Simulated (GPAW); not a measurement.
Runs of GPAW 26.7.0 on CeTe. The structure is cubic, space group Fm-3m (No. 225). Conventional cell: a = 6.346 Å, b = 6.346 Å, c = 6.346 Å, α = 90.00°, β = 90.00°, γ = 90.00°. Ce (site symmetry m-3m) has 6 Te at 3.17 Å as nearest neighbours. Te (site symmetry m-3m) has 6 Ce at 3.17 Å as nearest neighbours. The cell comes from a database or a generator and needn't be the stable form of this composition.

```csv
level,potentials or basis,spin,U,fixed moment (μB),gap on the mesh (eV),pressure (GPa),moment (μB)
LDA,"the program's PAW data sets (release 1.2.1) made for this functional, pw","collinear, random start",-,-,none,-4.0,1.14
LDA,"the program's PAW data sets (release 1.2.1) made for this functional, pw","collinear, ferromagnetic start",-,-,none,-4.0,1.14
r2SCAN+U,"GPAW PAW data sets (gpaw-data 1.2.1), pw","collinear, ferromagnetic start",Ce f U = 4 eV,1.0,-,(a),1.00
LDA+U,"the program's PAW data sets (release 1.2.1) made for this functional, pw","collinear, ferromagnetic start",Ce f U = 7 eV,1.0,-,-4.5,1.00
```

Alike in all rows: task single point; cell as given; k mesh 5 × 5 × 5; cutoff (eV) 800; smearing gaussian 0.05 eV.

Problem. Estimate the missing entries.

Solution. (a) 0.2.

Caveats: one-centre terms of the f shell are cut off; the magnetic or orbital state may not be the lowest; spin-orbit coupling is left out, which moves the levels of the heavy elements; without U or exact exchange the f levels are misplaced, which can close gaps and shift moments and volumes (some runs); the total moment is fixed, so each spin has its own Fermi level (some runs); the PAW data sets were made with another functional, which shifts forces and pressure a little (some runs).

A k mesh can miss the band edges, and the runs leave out spin-orbit coupling on Ce, Te.

A gap of «none» marks a metal or a gap under the smearing width.

Wall times with 2 atoms in the input: LDA+U single point, 25 s; LDA single point (2 runs), 27 to 30 s each; r2SCAN+U single point, 70 s. They ran on one thread of AMD EPYC 9R14 (Zen 4). The times give a sense of scale, and aren't a controlled comparison. The hosts were shared with other jobs, which can slow a run.
